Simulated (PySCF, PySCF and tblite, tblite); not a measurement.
# C₆H₁₁NS: a path driven as rotation about a bond, and NMR exchange, part 3 of 3

PySCF and tblite. Atoms count from 0. The steps go on from the part before.

### Step 15. Shieldings, end: PBE0/pcSseg-1 in tetrahydrofuran

The job: settings as JSON, then the geometry in Å.

```
{"job": {"kind": "nmr", "xc": "PBE0", "basis": "pcSseg-1", "solvent": "tetrahydrofuran", "pop": false}, "charge": 0, "multiplicity": 1}
C      1.727749     1.332585    -1.264274
C      2.056362     0.439493    -0.339910
C      1.222167     0.021838     0.787647
S      1.901982     0.213842     2.286140
N     -0.015508    -0.462376     0.631223
C     -0.778300    -0.810415     1.807364
C     -0.632835    -0.720816    -0.650131
C     -1.799312     0.226287    -0.926970
H      0.752877     1.788168    -1.308053
H      2.442281     1.667617    -1.996360
H      3.070593     0.065718    -0.286938
H     -1.625671    -1.429399     1.524569
H     -0.140962    -1.356144     2.506358
H     -1.133586     0.087837     2.317489
H      0.123617    -0.620416    -1.429711
H     -0.995841    -1.755473    -0.655062
H     -2.588602     0.095790    -0.191077
H     -2.208983     0.025681    -1.913209
H     -1.468001     1.260861    -0.891194
```

The program printed:

```text
coarse grid: 16024 points
cycle   1  E = -687.5285614163  dE =  1.022e+00  |g| = 4.644e-01  |ddm| = 3.878e+00
cycle   2  E = -687.4707554716  dE =  5.781e-02  |g| = 6.935e-01  |ddm| = 1.181e+00
cycle   3  E = -687.5852258800  dE = -1.145e-01  |g| = 1.317e-01  |ddm| = 7.397e-01
cycle   4  E = -687.5893723386  dE = -4.146e-03  |g| = 3.511e-02  |ddm| = 1.613e-01
cycle   5  E = -687.5896456608  dE = -2.733e-04  |g| = 1.170e-02  |ddm| = 3.802e-02
cycle   6  E = -687.5896758834  dE = -3.022e-05  |g| = 3.782e-03  |ddm| = 1.325e-02
cycle   7  E = -687.5896788583  dE = -2.975e-06  |g| = 1.239e-03  |ddm| = 3.924e-03
final grid: 149080 points
cycle   8  E = -687.6394443422  dE = -4.913e-05  |g| = 1.061e-02  |ddm| = 3.854e-02
cycle   9  E = -687.6394142571  dE =  3.009e-05  |g| = 1.478e-02  |ddm| = 2.558e-02
cycle  10  E = -687.6394729889  dE = -5.873e-05  |g| = 2.621e-03  |ddm| = 1.725e-02
cycle  11  E = -687.6394745772  dE = -1.588e-06  |g| = 3.076e-04  |ddm| = 2.352e-03
cycle  12  E = -687.6394745932  dE = -1.591e-08  |g| = 1.429e-04  |ddm| = 3.679e-04
cycle  13  E = -687.6394745974  dE = -4.204e-09  |g| = 4.901e-05  |ddm| = 1.391e-04
cycle  14  E = -687.6394745979  dE = -5.025e-10  |g| = 1.464e-05  |ddm| = 5.371e-05
converged SCF energy = -687.6394745979

GIAO shielding tensors (ppm)
atom      isotropic    diamagn.    paramagn.     s11        s22        s33       span
  0 C       63.977     256.575    -192.598    -40.008     61.154    170.784    210.793
  1 C       42.640     257.064    -214.424    -71.506     66.369    133.056    204.562
  2 C      -17.024     253.480    -270.503   -132.823    -28.430    110.181    243.004
  3 S      239.692    1058.462    -818.770   -112.874    164.601    667.349    780.223
  4 N       75.204     333.371    -258.167    -73.260    121.115    177.757    251.018
  5 C      143.870     245.801    -101.931    123.562    136.317    171.730     48.168
  6 C      134.684     248.223    -113.539    112.210    122.409    169.433     57.223
  7 C      169.645     249.731     -80.086    153.496    167.915    187.524     34.028
  8 H       26.241      33.126      -6.885     21.852     26.538     30.332      8.480
  9 H       26.010      28.560      -2.550     23.355     26.212     28.462      5.108
 10 H       24.853      30.118      -5.265     22.384     23.517     28.659      6.275
 11 H       28.628      30.184      -1.556     24.055     28.306     33.523      9.467
 12 H       27.277      29.628      -2.351     21.765     27.804     32.263     10.498
 13 H       28.492      29.819      -1.327     25.143     25.537     34.796      9.653
 14 H       26.989      33.320      -6.330     22.690     27.490     30.788      8.097
 15 H       28.355      31.486      -3.131     24.082     27.273     33.711      9.630
 16 H       29.972      30.867      -0.895     25.286     29.666     34.962      9.676
 17 H       30.487      29.375       1.112     26.310     27.084     38.067     11.757
 18 H       30.529      31.927      -1.399     26.459     29.666     35.462      9.003
```

Run time: 33 s. Hardware: 1 thread of Intel Xeon Platinum 8488C, shared host; peak memory 1.1 GiB.

Key values: HOMO -6.14 eV, LUMO -1.26 eV; dipole 6.74 D.

### Step 16. Single-point energy, saddle of leg 1: PBE0/pcSseg-1 in tetrahydrofuran

The job: settings as JSON, then the geometry in Å.

```
{"job": {"kind": "sp", "xc": "PBE0", "basis": "pcSseg-1", "solvent": "tetrahydrofuran", "pop": false}, "charge": 0, "multiplicity": 1}
C      2.529414     0.468961    -1.309515
C      1.671140     0.947667    -0.424657
C      1.090768     0.151504     0.672751
S      1.928948     0.100876     2.092656
N     -0.072802    -0.483715     0.493234
C     -0.651227    -1.237291     1.579347
C     -0.874824    -0.313645    -0.698117
C     -2.029978     0.660790    -0.471705
H      2.804974    -0.572589    -1.321041
H      2.996585     1.100176    -2.045731
H      1.422475     2.002280    -0.404308
H     -1.366864    -1.954161     1.182455
H      0.143230    -1.764047     2.108983
H     -1.150818    -0.579599     2.295320
H     -0.230472     0.056850    -1.498083
H     -1.267112    -1.291985    -0.994528
H     -2.707030     0.287466     0.292287
H     -2.587846     0.792087    -1.394756
H     -1.648563     1.628375    -0.154590
```

The program printed:

```text
coarse grid: 16024 points
cycle   1  E = -687.5284005632  dE =  1.016e+00  |g| = 4.689e-01  |ddm| = 3.876e+00
cycle   2  E = -687.4691906196  dE =  5.921e-02  |g| = 6.994e-01  |ddm| = 1.168e+00
cycle   3  E = -687.5854519897  dE = -1.163e-01  |g| = 1.362e-01  |ddm| = 7.441e-01
cycle   4  E = -687.5899648116  dE = -4.513e-03  |g| = 3.395e-02  |ddm| = 1.659e-01
cycle   5  E = -687.5902275776  dE = -2.628e-04  |g| = 1.088e-02  |ddm| = 3.729e-02
cycle   6  E = -687.5902539197  dE = -2.634e-05  |g| = 3.476e-03  |ddm| = 1.208e-02
cycle   7  E = -687.5902564138  dE = -2.494e-06  |g| = 1.194e-03  |ddm| = 3.642e-03
final grid: 149080 points
cycle   8  E = -687.6387594882  dE = -3.832e-05  |g| = 1.022e-02  |ddm| = 3.235e-02
cycle   9  E = -687.6387291556  dE =  3.033e-05  |g| = 1.457e-02  |ddm| = 2.502e-02
cycle  10  E = -687.6387860022  dE = -5.685e-05  |g| = 2.567e-03  |ddm| = 1.705e-02
cycle  11  E = -687.6387875229  dE = -1.521e-06  |g| = 2.469e-04  |ddm| = 2.202e-03
cycle  12  E = -687.6387875328  dE = -9.982e-09  |g| = 1.219e-04  |ddm| = 2.974e-04
cycle  13  E = -687.6387875360  dE = -3.199e-09  |g| = 3.923e-05  |ddm| = 1.160e-04
cycle  14  E = -687.6387875364  dE = -3.204e-10  |g| = 1.186e-05  |ddm| = 3.956e-05
converged SCF energy = -687.6387875364
```

It took 17 s on 1 thread of Intel Xeon Platinum 8488C, shared host; peak memory 0.73 GiB.

This run: HOMO -6.07 eV, LUMO -0.81 eV; dipole 6.61 D.

Single-point energy, minimum 1: PBE0/pcSseg-1 in tetrahydrofuran:

The job: settings as JSON, then the geometry in Å.

```
{"job": {"kind": "sp", "xc": "PBE0", "basis": "pcSseg-1", "solvent": "tetrahydrofuran", "pop": false}, "charge": 0, "multiplicity": 1}
C      2.299802     0.406424    -1.394113
C      1.833996     0.984026    -0.294241
C      1.081701     0.291953     0.754018
S      1.723775     0.372635     2.277444
N     -0.013543    -0.430435     0.481313
C     -0.626685    -1.188405     1.547003
C     -0.787989    -0.278231    -0.731918
C     -2.055868     0.542584    -0.494761
H      2.080752    -0.620636    -1.637855
H      2.946334     0.933268    -2.074725
H      2.129727     1.992521    -0.038738
H     -1.336617    -1.895164     1.123793
H      0.148300    -1.728557     2.091693
H     -1.137333    -0.534978     2.259135
H     -0.173678     0.219881    -1.481593
H     -1.053062    -1.274133    -1.102936
H     -2.722906     0.044900     0.204015
H     -2.582194     0.681203    -1.435275
H     -1.797842     1.519848    -0.093363
```

The program printed:

```text
coarse grid: 16024 points
cycle   1  E = -687.5289269657  dE =  1.016e+00  |g| = 4.610e-01  |ddm| = 3.875e+00
cycle   2  E = -687.4735003832  dE =  5.543e-02  |g| = 6.836e-01  |ddm| = 1.164e+00
cycle   3  E = -687.5846681523  dE = -1.112e-01  |g| = 1.327e-01  |ddm| = 7.328e-01
cycle   4  E = -687.5889018223  dE = -4.234e-03  |g| = 3.493e-02  |ddm| = 1.633e-01
cycle   5  E = -687.5891743079  dE = -2.725e-04  |g| = 1.155e-02  |ddm| = 3.820e-02
cycle   6  E = -687.5892038925  dE = -2.958e-05  |g| = 3.663e-03  |ddm| = 1.290e-02
cycle   7  E = -687.5892066583  dE = -2.766e-06  |g| = 1.232e-03  |ddm| = 3.820e-03
final grid: 149080 points
cycle   8  E = -687.6388818160  dE = -4.631e-05  |g| = 1.064e-02  |ddm| = 3.823e-02
cycle   9  E = -687.6388501278  dE =  3.169e-05  |g| = 1.499e-02  |ddm| = 2.600e-02
cycle  10  E = -687.6389106710  dE = -6.054e-05  |g| = 2.665e-03  |ddm| = 1.762e-02
cycle  11  E = -687.6389123119  dE = -1.641e-06  |g| = 2.936e-04  |ddm| = 2.365e-03
cycle  12  E = -687.6389123264  dE = -1.454e-08  |g| = 1.419e-04  |ddm| = 3.667e-04
cycle  13  E = -687.6389123307  dE = -4.227e-09  |g| = 4.506e-05  |ddm| = 1.369e-04
cycle  14  E = -687.6389123311  dE = -4.206e-10  |g| = 1.405e-05  |ddm| = 5.107e-05
converged SCF energy = -687.6389123311
```

It took 16 s on 1 thread of Intel Xeon Platinum 8488C, shared host; peak memory 0.74 GiB.

Key values: HOMO -6.16 eV, LUMO -1.34 eV; dipole 6.57 D.

### Step 17. Second level: PBE0/pcSseg-1 + D3(BJ), IEF-PCM tetrahydrofuran

The job: settings as JSON, then the geometry in Å.

```
{"job": {"smiles": "C=CC(=S)N(C)CC", "charge": 0, "mult": 1, "motion": "rotation", "what": "diene or enone", "atoms": [1, 2], "drives": [{"terms": [["t", [0, 1, 2, 3], 0.25], ["t", [0, 1, 2, 4], 0.25], ["t", [10, 1, 2, 3], 0.25], ["t", [10, 1, 2, 4], 0.25]], "by": 180, "n": 12}], "study": "path", "level": {"kind": "nmr", "xc": "PBE0", "basis": "pcSseg-1", "wide": true, "solvent": "tetrahydrofuran"}, "fields": [80, 270, 800], "first": 2, "seed": 497, "kind": "pathvar"}, "charge": 0, "multiplicity": 1}
C      2.839302     0.849973    -0.997365
C      1.559690     0.748508    -0.659624
C      1.095883    -0.081493     0.448581
S      2.119846    -0.425135     1.705852
N     -0.171889    -0.527520     0.462257
C     -0.649180    -1.235131     1.626454
C     -1.079188    -0.422467    -0.660877
C     -2.033359     0.763399    -0.518585
H      3.594515     0.287569    -0.474133
H      3.167598     1.494021    -1.794277
H      0.813383     1.325057    -1.189301
H     -1.729364    -1.342162     1.572632
H     -0.186050    -2.223626     1.693663
H     -0.379414    -0.683249     2.528387
H     -0.504611    -0.337459    -1.585310
H     -1.655023    -1.351461    -0.715730
H     -2.624182     0.671609     0.389507
H     -2.708137     0.800995    -1.369635
H     -1.479623     1.697825    -0.469958
```

The program printed:

```text
stationary points (kcal/mol above the start)
  n  kind          group   xTB      DFT    lowest mode
  0  minimum      C1       0.00     0.00      53.8
  1  saddle       C1       1.40     1.61     -76.1
  2  intermediate C1       0.82     1.48      55.7
  3  saddle       C1       4.33     5.92    -106.2
  4  minimum      C1       0.80     1.03      49.0

GFN2-xTB energies: T/K, barrier G, reaction G (kcal/mol), k forward, k back (1/s)
 150.00     4.72     0.76   4.19e+05    5.3e+06
 200.00     4.83     0.75   2.17e+07   1.42e+08
 250.00     4.96     0.73   2.39e+08   1.04e+09
 298.15     5.10     0.71   1.14e+09   3.78e+09
 350.00     5.25     0.69   3.83e+09   1.03e+10
 400.00     5.40     0.66   9.24e+09   2.12e+10
 500.00     5.73     0.61   3.21e+10    5.9e+10

PBE0/pcSseg-1 + D3(BJ) energies: T/K, barrier G, reaction G (kcal/mol), k forward, k back (1/s)
 150.00     6.07     0.95   4.52e+03   1.09e+05
 200.00     6.18     0.94   7.28e+05   7.73e+06
 250.00     6.31     0.92   1.58e+07   1.01e+08
 298.15     6.45     0.90   1.17e+08   5.37e+08
 350.00     6.60     0.88   5.52e+08   1.96e+09
 400.00     6.75     0.86    1.7e+09   4.98e+09
 500.00     7.08     0.80   8.34e+09   1.87e+10

PBE0/pcSseg-1 + D3(BJ), IEF-PCM tetrahydrofuran energies: T/K, barrier G, reaction G (kcal/mol), k forward, k back (1/s)
 150.00     6.30     0.99   2.04e+03   5.61e+04
 200.00     6.42     0.98   4.01e+05   4.69e+06
 250.00     6.55     0.96   9.79e+06   6.77e+07
 298.15     6.68     0.94   7.83e+07   3.84e+08
 350.00     6.84     0.92   3.93e+08   1.47e+09
 400.00     6.99     0.89   1.26e+09   3.88e+09
 500.00     7.32     0.84   6.58e+09   1.53e+10
```

Run time: 4.7 min. Hardware: 1 thread of Intel Xeon Platinum 8488C, shared host; peak memory 1.1 GiB. This counts the runs that the step sums up.

Barriers by level (kcal/mol; entropies in cal/(mol K)). Zero-point and thermal terms come from xTB in every row. ΔG‡ leaves symmetry out; the rate counts one path and all 2 saddles; effective ΔG‡, where given, is the barrier that would give that rate by Eyring's equation alone:

| level | ΔE‡ | with zero-point | ΔH‡ | ΔS‡ | ΔG‡ (298 K) | ΔE of reaction | k at 298 K (1/s) | effective ΔG‡ |
| --- | --- | --- | --- | --- | --- | --- | --- | --- |
| GFN2-xTB | 4.33 | 4.49 | 3.91 | -4.0 | 5.10 | 0.80 | 1.1e+09 | 5.10 |
| PBE0/pcSseg-1 + D3(BJ) | 5.68 | 5.84 | 5.26 | -4.0 | 6.45 | 0.99 | 1.2e+08 | 6.45 |
| PBE0/pcSseg-1 + D3(BJ), IEF-PCM tetrahydrofuran | 5.91 | 6.07 | 5.50 | -4.0 | 6.68 | 1.03 | 7.8e+07 | 6.68 |

### Step 18. Outcome

This closing draws on all 3 parts.

| quantity | value |
| --- | --- |
| barrier (PBE0/pcSseg-1 + D3(BJ)) | ΔE‡ 5.7, ΔG‡(298 K) 6.5 kcal/mol |
| barrier (GFN2-xTB) | ΔE‡ 4.3 kcal/mol |
| rate at 298 K | 1.2e+08 s⁻¹ |
| end of the path | 1.0 kcal/mol from the start |

What this shows: The barrier is 5.7 kcal/mol at the DFT level (xTB: 4.3); with thermal terms and the count of paths the DFT value gives a rate of 1.2e+08 s⁻¹ at 298 K. An error of 1.4 kcal/mol changes that rate tenfold. PBE0/pcSseg-1 + D3(BJ), IEF-PCM tetrahydrofuran moves the barrier from 5.7 to 5.9 kcal/mol.
